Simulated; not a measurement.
# MoTe2: the cell at several levels of theory, part 2 of 2

The system is a MoTe2 bilayer, stacking AB', a generated structure that needn't be the ground state.

Plane waves.

### 3 Relaxation with r2SCAN+rVV10

Start: the result of step 2.

Input file input.yaml:

```yaml
crystal:
  lattice:
    - [3.4999987546, 0.0, 0.0]
    - [-1.7499993773, 3.0310878347, 0.0]
    - [0.0, 0.0, 45.5343651168]
  atoms:
    - { symbol: Mo, position: [0.3333333333, 0.6666666667, 0.2240303403] }
    - { symbol: Te, position: [0.6666666667, 0.3333333333, 0.263962897] }
    - { symbol: Te, position: [0.6666666667, 0.3333333333, 0.184115952] }
    - { symbol: Mo, position: [0.0, 0.0, 0.3908898398] }
    - { symbol: Te, position: [0.6666666667, 0.3333333333, 0.4308042281] }
    - { symbol: Te, position: [0.6666666667, 0.3333333333, 0.3509572831] }
  periodic: [true, true, false]
kpoints:
  mp_grid: { grid: [12, 12, 1] }
hamiltonian:
  xc: r2scan
  dispersion: rvv10
scf:
  occupations: { method: fermi_dirac, width: 0.02 }
relax:
  f_tol: 0.005
  cell: {}
```

On the command line:

```bash
$ dft run input.yaml --threads 4 --pin off --max-ram 5529MiB --backend cpu --events-out ev --progress --plain --runs-dir out
```

The program printed:

```text
Warning: RAYON_NUM_THREADS=4 ignored (pool sized by the plan → 4); use --threads N
Engine: dft, aarch64-unknown-linux-gnu
Pseudopotentials: kind: paw
Pseudopotential: Mo, paw, valence charge 14, recommended cutoff 500 eV (meta_gga), Mo.paw
Pseudopotential: Te, paw, valence charge 16, recommended cutoff 500 eV (meta_gga), Te.paw
Functional definition: r2SCAN+rVV10
  parameter k0 = 0.174
  parameter k1 = 0.065
  parameter a1 = 4.9479
  exchange = r2scan_x(k0 = k0, k1 = k1, a1 = a1)
  correlation = r2scan_c + rvv10(11.95, 0.0093)
Crystal: 6 atoms, lattice volume = 483.065 Å³
Basis set: ecut = 500 eV, 12239 PW (Γ), exchange–correlation on 120×120×1500 points (64 copies of the dense FFT grid, shifted against one another)
Bands: 56, of which v1, the nominal top of the filled ones, is band 46 counted from 1 (45 counted from 0)
Symmetry: 12 space group operations
Space group: P-3m1 (ITA 164), of the structure as read, at distance tolerance 7.8e-5 Å
k-points: 19 of 144
Non-local potential: Mo, projectors of the file, l = 0: 3, l = 1: 2, l = 2: 2, l = 3: 1
Non-local potential: Te, projectors of the file, l = 0: 2, l = 1: 2, l = 2: 2, l = 3: 2
PAW form: soft (Blöchl's): semilocal exchange-correlation on the pseudo side does not see the compensation charge
rVV10 density: all electrons in the spheres
PAW frozen core: Mo, regenerated for the run's functional (the file was generated under x = pbe(κ = 0.804, μ = 0.2195149727645171), c = pbe(β = 0.06672455060314922))
PAW frozen core: Te, regenerated for the run's functional (the file was generated under x = pbe(κ = 0.804, μ = 0.2195149727645171), c = pbe(β = 0.06672455060314922))
PAW one-centre angular grid: Mo, 590 points (default); XC on 160 Gauss nodes
PAW one-centre angular grid: Te, 590 points (default); XC on 160 Gauss nodes
Initial density: superposition of atomic densities (neutral atoms: chi_scale 0, normalization atom), corrected by the library's trained network
Initial wavefunctions: pseudopotential atomic-orbital guess
Functional: x = r2scan, c = r2scan + rvv10(b = 11.95, C = 0.0093); τ floored in thin density (d = 2e-4 eV/Å³)
SCF iter   1: F=—  HF=-37904.941076 eV  |F-HF|=—  |Δ(HF+E_count)|=         —  Δρ=4.87e-3  dr2=2.66e-1  dr2_τ=3.97e-2  ethr=1.77e-3  ⟨swp⟩=18.2  Hψ=7154  notcnv=0  defer=6
preconditioner: auto → Resta (q_TF=auto, 2.069 Å⁻¹)  ε∞=2.7  [insulator: Δε(μ)=1.159 eV  Ē_g=7.745 eV  σ=0.020 eV  W_gap=1.00  n_scr=28 (ndim 8)  ℏωp=10.1 eV  f_vac=0.668  D(μ)=0.00/eV (n_scr^D=0)  ε∞_Penn≈2.7  vacuum switching on, ρ_ref=4.4e-3 e/Å³]
SCF iter   2: F=—  HF=-37905.026153 eV  |F-HF|=—  |Δ(HF+E_count)|=   8.51e-2  Δρ=4.48e-3  dr2=4.20e-1  dr2_τ=2.36e-2  ethr=2.89e-4  ⟨swp⟩=4.4  Hψ=2408  notcnv=0  defer=60
SCF iter   3: F=—  HF=-37904.986888 eV  |F-HF|=—  |Δ(HF+E_count)|=   3.93e-2  Δρ=1.83e-3  dr2=6.08e-3  dr2_τ=3.31e-4  ethr=2.89e-4  ⟨swp⟩=3.4  Hψ=1569  notcnv=0  defer=60
SCF iter   4: F=—  HF=-37904.997002 eV  |F-HF|=—  |Δ(HF+E_count)|=   1.01e-2  Δρ=5.68e-4  dr2=1.50e-2  dr2_τ=2.37e-4  ethr=6.60e-6  ⟨swp⟩=4.7  Hψ=3079  notcnv=0  defer=60
SCF iter   5: F=—  HF=-37904.995990 eV  |F-HF|=—  |Δ(HF+E_count)|=   1.01e-3  Δρ=2.69e-4  dr2=1.12e-3  dr2_τ=3.93e-5  ethr=6.60e-6  ⟨swp⟩=3.0  Hψ=1589  notcnv=0  defer=60
SCF iter   6: F=—  HF=-37904.995903 eV  |F-HF|=—  |Δ(HF+E_count)|=   8.72e-5  Δρ=5.54e-5  dr2=1.03e-5  dr2_τ=2.87e-6  ethr=1.22e-6  ⟨swp⟩=3.3  Hψ=1669  notcnv=0  defer=60
SCF iter   7: F=—  HF=-37904.995964 eV  |F-HF|=—  |Δ(HF+E_count)|=   6.09e-5  Δρ=2.10e-5  dr2=2.28e-6  dr2_τ=8.18e-8  ethr=1.12e-8  ⟨swp⟩=4.1  Hψ=2563  notcnv=0  defer=60
SCF iter   8: F=—  HF=-37904.995966 eV  |F-HF|=—  |Δ(HF+E_count)|=   1.99e-6  Δρ=6.10e-6  dr2=1.59e-7  dr2_τ=2.04e-8  ethr=2.48e-9  ⟨swp⟩=3.3  Hψ=2242  notcnv=0  defer=60
SCF iter   9: F=-37904.995966 eV  HF=-37904.995966 eV  |F-HF|=8.08e-9  |Δ(HF+E_count)|=   1.21e-7  Δρ=1.99e-6  dr2=1.61e-8  dr2_τ=5.24e-10  ethr=1.09e-10  ⟨swp⟩=7.0  Hψ=4667  notcnv=0
SCF 1 converged in 9 iterations: F = -37904.995966 eV  dr2 = 1.61e-8
relax step   1: F+E_penalty+E_count = -37904.99596629 eV  Δ(F+E_penalty+E_count) = +0.000e0 eV  max|allowed force component| = 1.966e-1 eV/Å  Δτ_max = 0.0000 Å  P = +2.065 N/m  Ω = 483.065 Å³  fix = [c, alpha, beta]  reactions: c +0.000 N/m  (9 SCF iters, dr2 threshold 1.00e-7 eV, accepted)
Crystal: 6 atoms, lattice volume = 504.048 Å³
Basis set: ecut = 500 eV, 12935 PW (Γ), exchange–correlation on 120×120×1500 points (64 copies of the dense FFT grid, shifted against one another)
rVV10 density: all electrons in the spheres
Initial density: handed on by an earlier stage of this run
Initial wavefunctions: those handed on with the density
iter 1 solved again at ethr=1.46e-4 eV; its pass at ethr=3.10e-3 eV (dr2=1.35e-1 eV) is discarded
SCF iter   1: F=—  HF=-37903.351044 eV  |F-HF|=—  |Δ(HF+E_count)|=         —  Δρ=5.36e-3  dr2=1.34e-1  dr2_τ=3.05e0  ethr=1.46e-4  ⟨swp⟩=4.2  Hψ=7504  notcnv=0
preconditioner: auto → Resta (q_TF=auto, 2.055 Å⁻¹)  ε∞=2.7  [insulator: Δε(μ)=0.996 eV  Ē_g=7.631 eV  σ=0.020 eV  W_gap=1.00  n_scr=58 (ndim 8)  ℏωp=9.9 eV  f_vac=0.674  D(μ)=0.00/eV (n_scr^D=0)  ε∞_Penn≈2.7  vacuum switching on, ρ_ref=4.2e-3 e/Å³]
SCF iter   2: F=—  HF=-37904.952413 eV  |F-HF|=—  |Δ(HF+E_count)|=    1.60e0  Δρ=3.69e-3  dr2=9.75e-2  dr2_τ=2.75e-3  ethr=1.46e-4  ⟨swp⟩=5.4  Hψ=2888  notcnv=0
SCF iter   3: F=—  HF=-37904.964496 eV  |F-HF|=—  |Δ(HF+E_count)|=   1.21e-2  Δρ=2.43e-3  dr2=1.37e-1  dr2_τ=2.55e-3  ethr=1.06e-4  ⟨swp⟩=5.2  Hψ=2208  notcnv=0  defer=6
SCF iter   4: F=—  HF=-37904.958121 eV  |F-HF|=—  |Δ(HF+E_count)|=   6.38e-3  Δρ=5.86e-4  dr2=2.73e-3  dr2_τ=5.97e-4  ethr=1.06e-4  ⟨swp⟩=4.4  Hψ=1858  notcnv=0  defer=26
SCF iter   5: F=—  HF=-37904.957542 eV  |F-HF|=—  |Δ(HF+E_count)|=   5.79e-4  Δρ=2.45e-4  dr2=2.50e-4  dr2_τ=2.51e-5  ethr=2.97e-6  ⟨swp⟩=3.7  Hψ=2454  notcnv=0  defer=32
SCF iter   6: F=—  HF=-37904.957796 eV  |F-HF|=—  |Δ(HF+E_count)|=   2.54e-4  Δρ=1.88e-4  dr2=5.29e-4  dr2_τ=3.16e-5  ethr=2.72e-7  ⟨swp⟩=3.4  Hψ=2185  notcnv=0  defer=32
SCF iter   7: F=—  HF=-37904.957745 eV  |F-HF|=—  |Δ(HF+E_count)|=   5.07e-5  Δρ=4.32e-5  dr2=1.05e-5  dr2_τ=1.22e-6  ethr=2.72e-7  ⟨swp⟩=2.7  Hψ=1479  notcnv=0  defer=32
SCF iter   8: F=—  HF=-37904.957749 eV  |F-HF|=—  |Δ(HF+E_count)|=   4.58e-6  Δρ=1.59e-5  dr2=1.15e-6  dr2_τ=6.11e-8  ethr=1.14e-8  ⟨swp⟩=3.6  Hψ=1979  notcnv=0  defer=32
SCF iter   9: F=-37904.957750 eV  HF=-37904.957750 eV  |F-HF|=1.07e-8  |Δ(HF+E_count)|=   4.25e-7  Δρ=4.55e-6  dr2=1.09e-7  dr2_τ=2.70e-9  ethr=6.52e-10  ⟨swp⟩=6.9  Hψ=4559  notcnv=0
SCF 2 converged in 9 iterations: F = -37904.957750 eV  dr2 = 1.09e-7
relax step   2: F+E_penalty+E_count = -37904.95774991 eV  Δ(F+E_penalty+E_count) = +3.822e-2 eV  max|allowed force component| = 6.447e-1 eV/Å  Δτ_max = 0.1913 Å  P = +0.053 N/m  Ω = 504.048 Å³  energy of the carried Pulay correction = -1.329e-3 eV  fix = [c, alpha, beta]  (9 SCF iters, dr2 threshold 6.00e-7 eV, rejected (line search))
Crystal: 6 atoms, lattice volume = 491.748 Å³
Basis set: ecut = 500 eV, 12539 PW (Γ), exchange–correlation on 120×120×1500 points (64 copies of the dense FFT grid, shifted against one another)
rVV10 density: all electrons in the spheres
iter 1 solved again at ethr=3.97e-5 eV; its pass at ethr=3.10e-3 eV (dr2=3.66e-2 eV) is discarded
SCF iter   1: F=—  HF=-37904.771471 eV  |F-HF|=—  |Δ(HF+E_count)|=         —  Δρ=2.83e-3  dr2=3.88e-2  dr2_τ=5.43e-1  ethr=3.97e-5  ⟨swp⟩=4.5  Hψ=7275  notcnv=0
preconditioner: auto → Resta (q_TF=auto, 2.063 Å⁻¹)  ε∞=2.7  [insulator: Δε(μ)=1.222 eV  Ē_g=7.710 eV  σ=0.020 eV  W_gap=1.00  n_scr=46 (ndim 8)  ℏωp=10.0 eV  f_vac=0.665  D(μ)=0.00/eV (n_scr^D=0)  ε∞_Penn≈2.7  vacuum switching on, ρ_ref=4.3e-3 e/Å³]
SCF iter   2: F=—  HF=-37905.022382 eV  |F-HF|=—  |Δ(HF+E_count)|=   2.51e-1  Δρ=1.74e-3  dr2=1.93e-2  dr2_τ=1.17e-3  ethr=3.97e-5  ⟨swp⟩=4.4  Hψ=2815  notcnv=0
SCF iter   3: F=—  HF=-37905.026891 eV  |F-HF|=—  |Δ(HF+E_count)|=   4.51e-3  Δρ=9.59e-4  dr2=3.21e-2  dr2_τ=2.80e-4  ethr=2.10e-5  ⟨swp⟩=4.8  Hψ=1990  notcnv=0
SCF iter   4: F=—  HF=-37905.025013 eV  |F-HF|=—  |Δ(HF+E_count)|=   1.88e-3  Δρ=4.21e-4  dr2=7.19e-4  dr2_τ=8.51e-5  ethr=2.10e-5  ⟨swp⟩=4.0  Hψ=1859  notcnv=0
SCF iter   5: F=—  HF=-37905.025248 eV  |F-HF|=—  |Δ(HF+E_count)|=   2.35e-4  Δρ=1.33e-4  dr2=1.58e-4  dr2_τ=1.06e-5  ethr=7.81e-7  ⟨swp⟩=4.2  Hψ=2520  notcnv=0
SCF iter   6: F=—  HF=-37905.025275 eV  |F-HF|=—  |Δ(HF+E_count)|=   2.70e-5  Δρ=9.12e-5  dr2=1.17e-4  dr2_τ=7.45e-6  ethr=1.72e-7  ⟨swp⟩=3.1  Hψ=1828  notcnv=0
SCF iter   7: F=—  HF=-37905.025271 eV  |F-HF|=—  |Δ(HF+E_count)|=   3.55e-6  Δρ=3.70e-5  dr2=1.70e-5  dr2_τ=1.52e-7  ethr=1.27e-7  ⟨swp⟩=1.9  Hψ=1395  notcnv=0
SCF iter   8: F=—  HF=-37905.025270 eV  |F-HF|=—  |Δ(HF+E_count)|=   1.56e-6  Δρ=1.12e-5  dr2=1.49e-6  dr2_τ=1.30e-8  ethr=1.85e-8  ⟨swp⟩=2.3  Hψ=1420  notcnv=0
SCF iter   9: F=—  HF=-37905.025327 eV  |F-HF|=—  |Δ(HF+E_count)|=   5.76e-5  Δρ=1.64e-6  dr2=1.77e-8  dr2_τ=9.03e-10  ethr=1.62e-9  ⟨swp⟩=3.3  Hψ=2119  notcnv=0
SCF iter  10: F=—  HF=-37905.025327 eV  |F-HF|=—  |Δ(HF+E_count)|=   2.84e-8  Δρ=4.04e-7  dr2=1.56e-9  dr2_τ=7.27e-11  ethr=1.92e-11  ⟨swp⟩=3.5  Hψ=2322  notcnv=0
SCF iter  11: F=—  HF=-37905.025327 eV  |F-HF|=—  |Δ(HF+E_count)|=   1.38e-9  Δρ=1.14e-7  dr2=1.17e-10  dr2_τ=4.67e-12  ethr=1.70e-12  ⟨swp⟩=3.9  Hψ=2604  notcnv=0
SCF iter  12: F=—  HF=-37905.025327 eV  |F-HF|=—  |Δ(HF+E_count)|=  2.26e-10  Δρ=3.69e-8  dr2=4.31e-11  dr2_τ=2.75e-13  ethr=1.00e-12  ⟨swp⟩=2.2  Hψ=1316  notcnv=0
SCF iter  13: F=—  HF=-37905.025327 eV  |F-HF|=—  |Δ(HF+E_count)|=  3.64e-11  Δρ=2.60e-8  dr2=1.73e-11  dr2_τ=4.25e-13  ethr=1.00e-12  ⟨swp⟩=1.7  Hψ=1266  notcnv=0
SCF iter  14: F=-37905.025327 eV  HF=-37905.025327 eV  |F-HF|=6.55e-11  |Δ(HF+E_count)|=  1.82e-10  Δρ=6.52e-9  dr2=4.18e-13  dr2_τ=7.09e-14  ethr=1.00e-12  ⟨swp⟩=9.2  Hψ=5725  notcnv=0
SCF 3 converged in 14 iterations: F = -37905.025327 eV  dr2 = 4.18e-13
relax step   3: F+E_penalty+E_count = -37905.02532741 eV  Δ(F+E_penalty+E_count) = -2.936e-2 eV  max|allowed force component| = 4.602e-2 eV/Å  Δτ_max = 0.0922 Å  P = +0.643 N/m  Ω = 491.748 Å³  energy of the carried Pulay correction = -5.570e-4 eV  fix = [c, alpha, beta]  reactions: c +0.000 N/m  (14 SCF iters, accepted)
[... 14 lines left out ...]
relax step   4: F+E_penalty+E_count = -37905.02602684 eV  Δ(F+E_penalty+E_count) = -6.994e-4 eV  max|allowed force component| = 6.237e-2 eV/Å  Δτ_max = 0.0196 Å  P = -0.464 N/m  Ω = 494.926 Å³  energy of the carried Pulay correction = -7.584e-4 eV  fix = [c, alpha, beta]  reactions: c -0.000 N/m  (8 SCF iters, dr2 threshold 2.29e-7 eV, accepted)
[... 14 lines left out ...]
relax step   5: F+E_penalty+E_count = -37905.02696259 eV  Δ(F+E_penalty+E_count) = -9.357e-4 eV  max|allowed force component| = 1.129e-2 eV/Å  Δτ_max = 0.0209 Å  P = +0.027 N/m  Ω = 493.373 Å³  energy of the carried Pulay correction = -6.602e-4 eV  fix = [c, alpha, beta]  reactions: c +0.000 N/m  (8 SCF iters, dr2 threshold 2.43e-7 eV, accepted)
[... 13 lines left out ...]
relax step   6: F+E_penalty+E_count = -37905.02697652 eV  Δ(F+E_penalty+E_count) = -1.393e-5 eV  max|allowed force component| = 1.922e-4 eV/Å  Δτ_max = 0.0016 Å  P = +0.002 N/m  Ω = 493.667 Å³  energy of the carried Pulay correction = -6.788e-4 eV  fix = [c, alpha, beta]  reactions: c +0.000 N/m  (7 SCF iters, dr2 threshold 7.97e-9 eV, accepted)
rVV10 density: all electrons in the spheres
Initial wavefunctions: pseudopotential atomic-orbital guess (no wavefunctions were taken with the density)
iter 1 solved again at ethr=5.50e-8 eV; its pass at ethr=3.10e-3 eV (dr2=5.06e-5 eV) is discarded
SCF iter   1: F=—  HF=-37905.027615 eV  |F-HF|=—  |Δ(HF+E_count)|=         —  Δρ=2.53e-5  dr2=2.52e-7  dr2_τ=2.48e-6  ethr=5.50e-8  ⟨swp⟩=7.2  Hψ=12089  notcnv=0
preconditioner: auto → Resta (q_TF=auto, 2.062 Å⁻¹)  ε∞=2.7  [insulator: Δε(μ)=1.178 eV  Ē_g=7.661 eV  σ=0.020 eV  W_gap=1.00  n_scr=46 (ndim 8)  ℏωp=10.0 eV  f_vac=0.665  D(μ)=0.00/eV (n_scr^D=0)  ε∞_Penn≈2.7  vacuum switching on, ρ_ref=4.3e-3 e/Å³]
SCF iter   2: F=—  HF=-37905.027681 eV  |F-HF|=—  |Δ(HF+E_count)|=   6.61e-5  Δρ=1.27e-5  dr2=6.38e-8  dr2_τ=1.73e-7  ethr=2.74e-10  ⟨swp⟩=4.6  Hψ=3324  notcnv=0
SCF iter   3: F=—  HF=-37905.027690 eV  |F-HF|=—  |Δ(HF+E_count)|=   8.52e-6  Δρ=2.45e-6  dr2=6.55e-8  dr2_τ=6.09e-9  ethr=6.94e-11  ⟨swp⟩=3.8  Hψ=2497  notcnv=0
SCF iter   4: F=—  HF=-37905.027690 eV  |F-HF|=—  |Δ(HF+E_count)|=   2.07e-8  Δρ=1.05e-6  dr2=3.53e-9  dr2_τ=1.21e-9  ethr=6.94e-11  ⟨swp⟩=3.0  Hψ=1499  notcnv=0
SCF iter   5: F=—  HF=-37905.027690 eV  |F-HF|=—  |Δ(HF+E_count)|=   1.74e-8  Δρ=1.92e-7  dr2=1.45e-10  dr2_τ=2.19e-11  ethr=3.84e-12  ⟨swp⟩=3.4  Hψ=1840  notcnv=0
SCF iter   6: F=—  HF=-37905.027690 eV  |F-HF|=—  |Δ(HF+E_count)|=  2.91e-10  Δρ=9.25e-8  dr2=3.59e-10  dr2_τ=5.15e-12  ethr=1.00e-12  ⟨swp⟩=2.5  Hψ=1487  notcnv=0
SCF iter   7: F=-37905.027690 eV  HF=-37905.027690 eV  |F-HF|=2.47e-10  |Δ(HF+E_count)|=  2.04e-10  Δρ=3.25e-8  dr2=1.02e-11  dr2_τ=6.84e-13  ethr=1.00e-12  ⟨swp⟩=9.2  Hψ=6760  notcnv=0
SCF 7 converged in 7 iterations: F = -37905.027690 eV  dr2 = 1.02e-11
relax step   7: F+E_penalty+E_count = -37905.02768997 eV  Δ(F+E_penalty+E_count) = -7.135e-4 eV  max|allowed force component| = 1.898e-4 eV/Å  Δτ_max = 0.0000 Å  P = +0.007 N/m  Ω = 493.667 Å³  fix = [c, alpha, beta]  reactions: c +0.000 N/m  stress off target by 6.53e-3 N/m on what of the cell is left free  SCF on the basis re-selected at this cell (its energy is not comparable with the rows above)  (7 SCF iters)
basis re-selected at this cell: Δ(F+E_penalty+E_count) = -7.135e-4 eV, ΔP = +0.004 N/m vs the last step (what re-selecting the basis moved, of the pressure what is left beyond the Pulay correction that the steps carried, after the strain that the cell walked since its last selection, with what the two solves' SCF thresholds leave and, on support functions, any second-order correction that the steps lacked; it is no measure of the basis error at this ecutwfc). This SCF's stress stands 6.53e-3 N/m from its target on what of the cell is left free (relax.cell.stress_2d_tol is 5.00e-2 N/m) and its largest allowed force component is 1.90e-4 eV/Å (relax.f_tol is 5.00e-3 eV/Å): within both
SCF converged after 7 iterations
Free energy (F): -37905.027690 eV
Harris-Foulkes:  -37905.027690 eV  (|F-HF|=2.47e-10)
Internal energy: -37905.027690 eV  (E = F + TS)
E sigma→0 (E₀):  -37905.027690 eV
Fermi energy:    -4.490833 eV
--- Per-component energies (eV) ---
  E_band       = -2807.276733
  E_kinetic    = 1604.403790
  E_local      = -470390.160874  (includes V_loc(G=0)·N_el)
  E_nonlocal   = -953.818713
  E_hartree    = 234843.212725
  E_xc         = -806.821519
  E_vxc        = -957.647412  (∫ρ·V_xc dr)
  E_paw        = -25182.309345  (= ΣΔE_a)
  E_vpaw       = -1857.823186  (= ΣTr[D̂ρ^β])
  E_aug_tail   = 0.000070  (compensation charges beyond the density's cutoff)
  E_vtau       = 61.343959  (kinetic-family band-sum trace: ∫τ·v_τ [+ j·A + Jᵃ·Aᵃ] dr)
  E_ewald      = 222979.769160
  E_core_change = 0.697015  (= ΣΔE_core)
  E_smearing   = -0.000000  (= −TS)
  E_closure    = 0.000000  (closes the sum)
  Σ components = -37905.027690   (vs F -37905.027690, Δ=0.00e0)
--- Forces (eV/Å), atoms counted from 1 ---
  atom   1  Mo     0.00000000    -0.00000000    -0.00018985
  atom   2  Te     0.00000000     0.00000000    -0.00012867
  atom   3  Te    -0.00000000     0.00000000     0.00000544
  atom   4  Mo     0.00000000     0.00000000     0.00018985
  atom   5  Te     0.00000000    -0.00000000    -0.00000544
  atom   6  Te     0.00000000    -0.00000000     0.00012867
  max |Σ_I F_I| component: 2.31e-18 eV/Å
--- 2D stress c σ (N/m, compression-positive) ---
        0.006533       0.000000      -0.000000
        0.000000       0.006533       0.000000
       -0.000000       0.000000       0.000000
  P = ½ c Tr σ = 0.0065 N/m
--- Relaxed structure (6 steps of the walk, 5 accepted, 1 SCFs on fresh bases) ---
  F+E_penalty+E_count = -37905.02768997 eV   max|allowed force component| = 1.898e-4 eV/Å   (the final SCF, on the basis selected at the relaxed cell)
  cell:  # Å, volume = 493.6669 Å³
    - [3.5381972060369127, 0.0, 2.995066252075634e-130]
    - [-1.7690986030184563, 3.0641686640270898, -1.3594299394059255e-129]
    - [3.896528251380691e-129, -1.8172306512372068e-128, 45.5343651168]
  atoms:
    - { symbol: Mo, position: [0.3333333333333332, 0.6666666666666664, 0.22169327162698915] }
    - { symbol: Te, position: [0.6666666666666665, 0.3333333333333332, 0.26113855034491146] }
    - { symbol: Te, position: [0.6666666666666665, 0.3333333333333332, 0.1822904957435128] }
    - { symbol: Mo, position: [-4.111937129797073e-18, 1.850371707600888e-17, 0.39322690847301084] }
    - { symbol: Te, position: [0.6666666666666665, 0.3333333333333332, 0.43262968435648735] }
    - { symbol: Te, position: [0.6666666666666665, 0.3333333333333332, 0.35378162975508853] }
```

Run time: 3.3 min. Hardware: 4 threads of Arm Neoverse V1, shared host; peak memory 2.7 GiB.

Step by step:

```
step  energy change (meV/atom)  largest force (eV/Å)  area (Å²/atom)
   1                       0.0                0.1966           1.768
  2*                       6.4                0.6447           1.845
   3                      -4.9                0.0460           1.800
   4                      -5.0                0.0624           1.812
   5                      -5.2                0.0113           1.806
   6                      -5.2                0.0002           1.807
   7                      -5.3                0.0002           1.807
```

A star marks a trial step that the optimiser took back.

The table lists every geometry solved, with passes on a fresh basis, whose energies don't compare exactly with the rows above.

```
                       before   after    change
                a (Å)   3.500   3.538   +1.09 %
       area (Å²/atom)   1.768   1.807   +2.19 %
shortest distance (Å)   2.718   2.719   +0.04 %
        thickness (Å)  11.233  11.399  +0.166 Å
```

### 4 Relaxation with PBE-D4

Edit input.yaml of step 3 so:

```diff
@@ -16,4 +16,4 @@
 hamiltonian:
-  xc: r2scan
-  dispersion: rvv10
+  xc: pbe
+  dispersion: d4
 scf:
```

On the command line:

```bash
$ dft run input.yaml --threads 4 --pin off --max-ram 5529MiB --backend cpu --events-out ev --progress --plain --runs-dir out
```

The program printed, shortened:

```text
Warning: RAYON_NUM_THREADS=4 ignored (pool sized by the plan → 4); use --threads N
[...]
[... 4 set-up lines as earlier in the session ...]
[...]
Crystal: 6 atoms, lattice volume = 483.065 Å³
Basis set: ecut = 420 eV, 9387 PW (Γ), exchange–correlation on 48×48×640 points (8 copies of the dense FFT grid, shifted against one another)
Bands: 56, of which v1, the nominal top of the filled ones, is band 46 counted from 1 (45 counted from 0)
[... 2 set-up lines as earlier in the session ...]
k-points: 19 of 144
[...]
SCF iter   1: F=—  HF=-37836.256822 eV  |F-HF|=—  |Δ(HF+E_count)|=         —  Δρ=2.80e-3  dr2=1.25e-1  ethr=1.77e-3  ⟨swp⟩=18.6  Hψ=7270  notcnv=0  defer=3
[...]
        0.000000      -0.000000       0.000000
  P = ½ c Tr σ = 0.0038 N/m
--- Relaxed structure (3 steps of the walk, 2 accepted, 1 SCFs on fresh bases) ---
  F+E_penalty+E_count = -37836.26191238 eV   max|allowed force component| = 1.715e-3 eV/Å   (the final SCF, on the basis selected at the relaxed cell)
  cell:  # Å, volume = 483.2724 Å³
    - [3.500749675514913, 0.0, -3.3835983345235875e-130]
    - [-1.7503748377574564, 3.031738151286045, 9.509633905380307e-130]
    - [-4.4020016227216576e-129, 1.1744303062193207e-128, 45.5343651168]
  atoms:
    - { symbol: Mo, position: [0.33333333333333326, 0.6666666666666665, 0.22387647562290452] }
    - { symbol: Te, position: [0.6666666666666666, 0.33333333333333326, 0.2637726999064404] }
    - { symbol: Te, position: [0.6666666666666666, 0.33333333333333326, 0.18401060672134015] }
    - { symbol: Mo, position: [-4.111937129797073e-18, 1.8503717076008884e-17, 0.3910437044770956] }
    - { symbol: Te, position: [0.6666666666666666, 0.33333333333333326, 0.4309095733786599] }
    - { symbol: Te, position: [0.6666666666666666, 0.33333333333333326, 0.3511474801935596] }
```

Wall time 32 s (4 threads of Arm Neoverse V1, shared host); peak memory 1.2 GiB.

Ionic steps:

| step | energy change (meV/atom) | largest force (eV/Å) | area (Å²/atom) |
| --- | --- | --- | --- |
| 1 | 0.0 | 0.0268 | 1.768 |
| 2* | 0.2 | 0.0848 | 1.771 |
| 3 | 0.0 | 0.0017 | 1.769 |
| 4 | 0.0 | 0.0017 | 1.769 |

A star marks a trial step that the optimiser took back.

The table lists every geometry solved, with passes on a fresh basis, whose energies don't compare exactly with the rows above.

|  | before | after | change |
| --- | --- | --- | --- |
| a (Å) | 3.500 | 3.501 | +0.02 % |
| area (Å²/atom) | 1.768 | 1.769 | +0.04 % |
| shortest distance (Å) | 2.718 | 2.717 | -0.04 % |
| thickness (Å) | 11.233 | 11.242 | +0.010 Å |

### 5 The cells side by side

This closing draws on all 2 parts.

| level | a (Å) | area (Å²/atom) | SCF geometries |
| --- | --- | --- | --- |
| PBE-D3(BJ) | 3.500 | 1.768 | 8 |
| r2SCAN+rVV10 | 3.538 | 1.807 | 7 |
| PBE-D4 | 3.501 | 1.769 | 4 |

In words: The first relaxation changed the area by -21.9 % from the start. The area spreads over 2.2 % between the levels. The meshes differ: PBE-D3(BJ) 6×6×1, r2SCAN+rVV10 12×12×1, PBE-D4 12×12×1.
